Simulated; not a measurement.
# 4 structures of GaAs: ranking of polymorphs by energy from a Python script

Program: the Python package of the program. Level of theory: DFT PBE, plane waves, PAW. These are calculated values, not measurements.

### 1 The structure

GaAs P6_3mc: Symmetry: P6_3mc, No. 186, hexagonal system. The conventional cell has a = 3.994 Å, b = 3.994 Å, c = 6.586 Å, α = 90.00°, β = 90.00°, γ = 120.00°. Ga (site symmetry 3m) has 4 As at 2.45 to 2.46 Å as nearest neighbours. As (site symmetry 3m) is surrounded by 4 Ga at 2.45 to 2.46 Å.

GaAs Imm2: The structure is orthorhombic, space group Imm2 (No. 44). The conventional cell has a = 4.956 Å, b = 5.263 Å, c = 2.970 Å, α = 90.00°, β = 90.00°, γ = 90.00°. Ga (site symmetry mm2) has 4 As at 2.67 to 2.69 Å and 2 Ga at 2.97 Å as nearest neighbours. As (site symmetry mm2) is surrounded by 4 Ga at 2.67 to 2.69 Å and 2 As at 2.97 Å.

GaAs Pmm2: It takes space group Pmm2 (No. 25, orthorhombic). Conventional cell: a = 2.675 Å, b = 5.269 Å, c = 2.822 Å, α = 90.00°, β = 90.00°, γ = 90.00°. Ga (site symmetry mm2) has 4 Ga at 2.68 to 2.82 Å and 2 As at 2.82 Å as nearest neighbours. As (site symmetry mm2) is surrounded by 4 As at 2.68 to 2.82 Å and 2 Ga at 2.82 Å.

GaAs F-43m: It takes space group F-43m (No. 216, cubic). The conventional cell has a = 5.654 Å, b = 5.654 Å, c = 5.654 Å, α = 90.00°, β = 90.00°, γ = 90.00°. Around Ga (site symmetry -43m) lie 4 As at 2.45 Å. Around As (site symmetry -43m) lie 4 Ga at 2.45 Å.

gaas_p6_3mc.xyz, read by the script:

```xyz
4
Lattice="3.99359044 0.0 0.0 -1.99679522 3.45855078 0.0 0.0 0.0 6.58610919" Properties=species:S:1:pos:R:3 pbc="T T T"
Ga   -0.00000002    2.30570053    6.58600447
Ga    1.99679524    1.15285025    3.29294988
As   -0.00000002    2.30570053    2.46330956
As    1.99679524    1.15285025    5.75636415
```

The script reads gaas_imm2.xyz:

```xyz
2
Lattice="-2.47805 2.631704 1.484833 2.47805 -2.631704 1.484833 2.47805 2.631704 -1.484833" Properties=species:S:1:pos:R:3 pbc="T T T"
Ga    0.00000000    2.63170400    0.30309302
As    0.00000000   -0.00000000    2.82835741
```

Input file gaas_pmm2.vasp:

```text
GaAs
1.0
   2.67506300    0.00000000    0.00000000
   0.00000000    5.26947800    0.00000000
   0.00000000    0.00000000    2.82210000
Ga As
1 1
Direct
   0.00000000    0.50000000    0.64938700
   0.00000000    0.00000000    0.00061300
```

The script reads gaas_f_43m.vasp:

```text
GaAs
1.0
   0.00000000    2.82685000    2.82685000
   2.82685000    0.00000000    2.82685000
   2.82685000    2.82685000    0.00000000
Ga As
1 1
Direct
   0.00000000    0.00000000    0.00000000
   0.25000000    0.25000000    0.25000000
```

### 2 Script

The input, run_polymorphs.py:

```python
"""Polymorphs of GaAs, after relaxing atoms and volume at fixed cell shape."""

import logging
import sys
import warnings

import dft as az
from ase.io import read
import numpy as np

logging.basicConfig(stream=sys.stdout, format="%(levelname)s %(message)s")
logger = logging.getLogger("gaas")
logger.setLevel(logging.INFO)


def compute(name, crystal):
    calc = (
        crystal.calculation()
        .functional(az.Functional.PBE)
        .mixing("anderson")
        .scf(extra_bands=12)
        .basis(520)
        .kpoints(spacing=0.34)
        .occupations("fixed")
        .stress()
        .band_table()
    )
    calc = calc.relax(force_tolerance=0.02, fix_cell=["shape"])
    return calc.run(threads=1, pin="off")


def volume_per_atom(outcome):
    return abs(np.linalg.det(outcome.lattice.cell_ang)) / len(outcome.lattice.sites)


def gap_ev(outcome):
    # nan where the run reports no band edges: a metal, overlapping bands, or a gap that is small against the smearing
    edges = outcome.report.get("band_edges_ev")
    return edges[1] - edges[0] if edges else float("nan")

warnings.simplefilter("ignore")

phases = {}
p6_3mc = az.Crystal.from_extxyz("gaas_p6_3mc.xyz")
phases["P6_3mc"] = p6_3mc
imm2 = az.Crystal.from_extxyz("gaas_imm2.xyz")
phases["Imm2"] = imm2
atoms = read("gaas_pmm2.vasp", format="vasp")
pmm2 = az.Crystal.from_ase(atoms)
phases["Pmm2"] = pmm2
atoms = read("gaas_f_43m.vasp", format="vasp")
f_43m = az.Crystal.from_ase(atoms)
phases["F-43m"] = f_43m

done = {}
for name, crystal in phases.items():
    done[name] = compute(name, crystal)
    logger.info(f"{name}: {done[name].report['energy_sigma0_ev']:.4f} eV, {len(done[name].lattice.sites)} atoms")

energy = {name: o.report["energy_sigma0_ev"] / len(o.lattice.sites) for name, o in done.items()}
lowest = min(energy.values())
rows = [(name, len(o.lattice.sites), 1000 * (energy[name] - lowest), volume_per_atom(o), gap_ev(o)) for name, o in done.items()]
rows.sort(key=lambda row: row[2])
logger.info("     phase       atoms  dE (meV/atom)  V (A^3/atom)    gap (eV)")
for row in rows:
    logger.info(f"{str(row[0]):>10}  {row[1]:10d}  {row[2]:13.1f}  {row[3]:12.3f}  {row[4]:10.2f}")
```

### 3 The calls as engine input

The package turns the script's settings into the engine's input (first run):

```yaml
crystal:
  lattice:
    - [3.99359044, 0.0, 0.0]
    - [-1.99679522, 3.45855078, 0.0]
    - [0.0, 0.0, 6.58610919]
  atoms:
    - { symbol: Ga, position: [0.3333333297710008, 0.6666666695580512, 0.9999840998688331] }
    - { symbol: Ga, position: [0.6666666702289992, 0.33333333044194885, 0.49998410062800674] }
    - { symbol: As, position: [0.3333333297710008, 0.6666666695580512, 0.37401590057756084] }
    - { symbol: As, position: [0.6666666702289992, 0.33333333044194885, 0.8740158998183872] }
basis:
  ecutwfc: 520.0
kpoints:
  mp_grid:
    kspacing: 0.34
hamiltonian:
  xc: pbe
scf:
  n_extra_bands: 12
  mixing:
    algorithm: anderson
  occupations:
    method: fixed
relax:
  f_tol: 0.02
  cell:
    fix: [shape]
output:
  stress: true
  eigenvalues: true
```

### 4 Running it

Run with:

```
$ python run_polymorphs.py
```

Q: Estimate wall time and peak memory on 1 thread of Arm Neoverse V2, shared host.

About 1.8 min, with a peak of 0.59 GiB.
